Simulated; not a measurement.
## Nudged elastic band run: Si10GeO24, charge +2

input.yaml

```yaml
crystal:
  lattice:
    - [-2.2915, 3.968994, 5.189]
    - [4.583, 0.0, 5.189]
    - [4.583, 7.937989, 0.0]
  atoms:
    - { symbol: Si, position: [0.96146181, 0.37862094, 0.02841629] }
    - { symbol: Si, position: [0.57792977, 0.10374895, 0.92918065] }
    - { symbol: Si, position: [-0.02361179, -0.01929642, 0.30242986] }
    - { symbol: O, position: [0.08980719, 0.15398484, 0.14176634] }
    - { symbol: O, position: [0.99763975, 0.59133491, 0.03854241] }
    - { symbol: O, position: [0.30871243, 0.61850727, 0.14285645] }
    - { symbol: O, position: [0.42524021, 0.30951766, 1.00211951] }
    - { symbol: O, position: [0.54476874, 0.9037968, 0.08739796] }
    - { symbol: O, position: [0.18766631, 0.87690703, 0.37381995] }
    - { symbol: Si, position: [0.94825603, 0.40034456, 0.51464718] }
    - { symbol: Si, position: [0.53275525, 0.1253844, 0.45617107] }
    - { symbol: Si, position: [0.01439713, 0.00340118, 0.7684802] }
    - { symbol: O, position: [0.07759168, 0.1719706, 0.5983212] }
    - { symbol: O, position: [0.97175083, 0.59290926, 0.56123951] }
    - { symbol: O, position: [0.31217625, 0.60264167, 0.66974306] }
    - { symbol: O, position: [0.4309886, 0.38691422, 0.48734749] }
    - { symbol: O, position: [0.48646216, 0.91429643, 0.58471726] }
    - { symbol: O, position: [0.2001655, 0.90372138, 0.861313] }
    - { symbol: Ge, position: [0.35242462, 1.02886129, 0.2285774] }
    - { symbol: Si, position: [0.06116867, 0.62449138, 0.18005973] }
    - { symbol: O, position: [0.58956022, 0.48085023, 0.44492543] }
    - { symbol: O, position: [0.43506195, 0.17208015, 0.30818068] }
    - { symbol: O, position: [0.78186741, 0.1062794, 0.41727543] }
    - { symbol: O, position: [0.90381365, 0.83820392, 0.23421216] }
    - { symbol: O, position: [0.01433468, 0.42218738, 0.32747463] }
    - { symbol: O, position: [0.67802137, 0.41006981, 0.57330886] }
    - { symbol: Si, position: [0.45080652, 0.87294115, 0.77622565] }
    - { symbol: Si, position: [0.06939188, 0.59724671, 0.69975946] }
    - { symbol: Si, position: [0.51041265, 0.49007587, 0.02906563] }
    - { symbol: O, position: [0.58738454, 0.64380686, 0.85558386] }
    - { symbol: O, position: [0.51069881, 0.07484011, 0.78816056] }
    - { symbol: O, position: [0.81185003, 0.1339576, 0.87852077] }
    - { symbol: O, position: [0.93753341, 0.82853821, 0.73494871] }
    - { symbol: O, position: [0.04436513, 0.38114436, 0.84101825] }
    - { symbol: O, position: [0.71510312, 0.37786889, 0.10531789] }
total_charge: 2
basis:
  ecutwfc: 420.0
kpoints:
  mp_grid: { grid: [2, 2, 2] }
hamiltonian:
  xc: pbe
  pseudopotentials: { kind: paw, paw: { folder: soft_1 } }
scf:
  occupations: { method: gaussian, width: 0.05 }
  lower_state_search: "off"
neb:
  images: 5
  f_tol: 0.05
  initial_path: linear
  max_iterations: 23
  final_atoms:
    - { symbol: Si, position: [0.96253558, 0.34981137, 0.05510194] }
    - { symbol: Si, position: [0.54706166, 0.11902875, 0.94905357] }
    - { symbol: Si, position: [0.04157437, -0.04839251, 0.30985241] }
    - { symbol: O, position: [0.10648992, 0.12971461, 0.14560329] }
    - { symbol: O, position: [0.99394937, 0.56690375, 0.06677278] }
    - { symbol: O, position: [0.32122854, 0.63252955, 0.13502206] }
    - { symbol: O, position: [0.41613473, 0.33683749, 0.99433957] }
    - { symbol: O, position: [0.54189116, 0.89175039, 0.11596852] }
    - { symbol: O, position: [0.24179201, 0.81777326, 0.3933214] }
    - { symbol: Si, position: [0.90629407, 0.41706429, 0.51205055] }
    - { symbol: Si, position: [0.57961392, 0.11514256, 0.43989054] }
    - { symbol: Si, position: [-0.02462014, -0.00623339, 0.78670908] }
    - { symbol: O, position: [-0.05679292, 0.18637242, 0.63302292] }
    - { symbol: O, position: [0.96557388, 0.57464457, 0.57847478] }
    - { symbol: O, position: [0.29053906, 0.56288528, 0.68685871] }
    - { symbol: O, position: [0.418187, 0.34395512, 0.44145656] }
    - { symbol: O, position: [0.49896988, 0.92443945, 0.57672205] }
    - { symbol: O, position: [0.19317882, 0.9085987, 0.8404661] }
    - { symbol: Ge, position: [0.41200988, 0.57486132, 0.48709879] }
    - { symbol: Si, position: [0.0849841, 0.59478861, 0.19691154] }
    - { symbol: O, position: [0.56821303, 0.89641625, 0.25031326] }
    - { symbol: O, position: [0.52747702, 0.09393275, 0.2651352] }
    - { symbol: O, position: [0.8276453, 0.08568864, 0.41667131] }
    - { symbol: O, position: [0.94349037, 0.80601932, 0.25987224] }
    - { symbol: O, position: [0.07645867, 0.38480546, 0.34410886] }
    - { symbol: O, position: [0.67891844, 0.54098473, 0.4675502] }
    - { symbol: Si, position: [0.44317238, 0.88224193, 0.76986576] }
    - { symbol: Si, position: [0.03726552, 0.57669191, 0.72891415] }
    - { symbol: Si, position: [0.51757261, 0.49955223, 0.02273482] }
    - { symbol: O, position: [0.58416237, 0.65284184, 0.84826777] }
    - { symbol: O, position: [0.48921532, 0.07053869, 0.81431575] }
    - { symbol: O, position: [0.79439959, 0.08160973, 0.93614542] }
    - { symbol: O, position: [0.90840899, 0.80438327, 0.76718512] }
    - { symbol: O, position: [0.01575131, 0.36132062, 0.86718772] }
    - { symbol: O, position: [0.70438782, 0.38003011, 0.11846897] }
  order_check: false
```

Launched with:

```bash
$ dft run input.yaml --threads 2 --pin off --max-ram 5120MiB --backend cpu --events-out ev --progress --plain --runs-dir out
```

Output, in part (warnings, iteration lines):

```
NEB end point (image 0): max|allowed force component| = 1.704e-2 eV/Å (the criterion of neb.relax_end_points is 1.000e-2)
NEB end point (image 6): max|allowed force component| = 1.760e-2 eV/Å (the criterion of neb.relax_end_points is 1.000e-2)
NEB iter   1: max|band force component| = 9.026e1 eV/Å  barrier→ = 38.3939 eV  barrier← = 39.9057 eV  Δτ_max = 0.2000 Å  (110 SCF iters)
NEB iter   2: max|band force component| = 2.478e1 eV/Å  barrier→ = 14.5951 eV  barrier← = 16.1069 eV  Δτ_max = 0.2000 Å  (106 SCF iters)
NEB iter   3: max|band force component| = 1.121e1 eV/Å  barrier→ = 7.5687 eV  barrier← = 9.0805 eV  Δτ_max = 0.2000 Å  (102 SCF iters)
NEB iter   4: max|band force component| = 5.614e0 eV/Å  barrier→ = 4.2991 eV  barrier← = 5.8109 eV  Δτ_max = 0.1674 Å  (92 SCF iters)
NEB iter   5: max|band force component| = 2.886e0 eV/Å  barrier→ = 3.0494 eV  barrier← = 4.5612 eV  Δτ_max = 0.1984 Å  (93 SCF iters)
NEB iter   6: max|band force component| = 3.114e0 eV/Å  barrier→ = 3.2064 eV  barrier← = 4.7182 eV  Δτ_max = 0.0985 Å  (90 SCF iters)
NEB iter   7: max|band force component| = 1.336e0 eV/Å  barrier→ = 2.7872 eV  barrier← = 4.2990 eV  Δτ_max = 0.2000 Å  (81 SCF iters)
NEB iter   8: max|band force component| = 2.312e0 eV/Å  barrier→ = 3.5721 eV  barrier← = 5.0839 eV  Δτ_max = 0.1019 Å  (83 SCF iters)
NEB iter   9: max|band force component| = 1.852e0 eV/Å  barrier→ = 2.7615 eV  barrier← = 4.2733 eV  Δτ_max = 0.2000 Å  (75 SCF iters)
NEB iter  10: max|band force component| = 2.351e0 eV/Å  barrier→ = 3.0857 eV  barrier← = 4.5975 eV  Δτ_max = 0.1009 Å  (80 SCF iters)
NEB iter  11: max|band force component| = 1.110e0 eV/Å  barrier→ = 3.3296 eV  barrier← = 4.8414 eV  Δτ_max = 0.2000 Å  (72 SCF iters)
NEB iter  12: max|band force component| = 1.306e0 eV/Å  barrier→ = 3.6893 eV  barrier← = 5.2011 eV  Δτ_max = 0.1003 Å  (84 SCF iters)
NEB iter  13: max|band force component| = 1.484e0 eV/Å  barrier→ = 3.3784 eV  barrier← = 4.8902 eV  Δτ_max = 0.1030 Å  (72 SCF iters)
NEB iter  14: max|band force component| = 1.594e0 eV/Å  barrier→ = 3.0665 eV  barrier← = 4.5783 eV  Δτ_max = 0.1031 Å  (72 SCF iters)
NEB iter  15: max|band force component| = 1.324e0 eV/Å  barrier→ = 2.9139 eV  barrier← = 4.4257 eV  Δτ_max = 0.1028 Å  (76 SCF iters)
NEB iter  16: max|band force component| = 9.936e-1 eV/Å  barrier→ = 2.9908 eV  barrier← = 4.5026 eV  Δτ_max = 0.1011 Å  (73 SCF iters)
NEB iter  17: max|band force component| = 1.335e0 eV/Å  barrier→ = 3.1302 eV  barrier← = 4.6420 eV  Δτ_max = 0.0500 Å  (70 SCF iters)
NEB iter  18: max|band force component| = 1.317e0 eV/Å  barrier→ = 3.1631 eV  barrier← = 4.6749 eV  Δτ_max = 0.1000 Å  (69 SCF iters)
NEB iter  19: max|band force component| = 2.994e0 eV/Å  barrier→ = 3.3434 eV  barrier← = 4.8552 eV  Δτ_max = 0.0510 Å  (71 SCF iters)
NEB iter  20: max|band force component| = 1.427e0 eV/Å  barrier→ = 3.3750 eV  barrier← = 4.8868 eV  Δτ_max = 0.0508 Å  (68 SCF iters)
NEB iter  21: max|band force component| = 9.708e-1 eV/Å  barrier→ = 3.4141 eV  barrier← = 4.9259 eV  Δτ_max = 0.0998 Å  (65 SCF iters)
NEB iter  22: max|band force component| = 1.267e0 eV/Å  barrier→ = 3.7207 eV  barrier← = 5.2325 eV  Δτ_max = 0.1011 Å  (70 SCF iters)
NEB iter  23: max|band force component| = 8.045e-1 eV/Å  barrier→ = 4.1178 eV  barrier← = 5.6296 eV  Δτ_max = 0.1019 Å  (70 SCF iters)
Error: NEB band did not converge after 23 iterations: max|band force component| = 8.05e-1 eV/Å (threshold 5.0e-2); raise `neb.max_iterations` in a new run, which can start from the last band evaluated (`neb.initial_path`, with `crystal.atoms` and `neb.final_atoms` set to its first and last images), …
```

It did not converge within its limit. The band didn't meet its force threshold, so its energies are provisional: the largest band force was still 0.80 eV/Å, and over the last iterations the top moved between 3.41 and 4.12 eV. Neighbouring images lie up to 2.6 Å apart, so the band is torn or far too coarse. Inner images lie below an end point, which means an intermediate or an end that isn't the lowest structure nearby. Limits of this set-up: coarse k mesh, no spin, though dangling bonds at a vacancy may carry it, a small cell, in which the defect meets its images, charged cell in a uniform background, uncorrected.

Final band (atoms are numbered from 1 in the order of the input):

```tsv
image	path coordinate (Å)	energy (eV)	Si2–Ge19 (Å)	Si3–Ge19 (Å)	O4–Ge19 (Å)
0	0.00	0.00	2.65	2.57	2.03
1	2.56	0.07	2.91	2.91	3.06
2	5.11	-1.53	2.94	2.88	2.94
3	7.67	-0.71	3.03	2.92	3.10
4	10.07	4.12	3.23	3.12	3.48
5	12.34	1.58	4.12	3.42	4.19
6	14.60	-1.51	4.53	3.37	4.46
```

Time of the run: 43 min on 2 threads of Arm Neoverse V1 (shared host), peak memory 1.9 GiB.
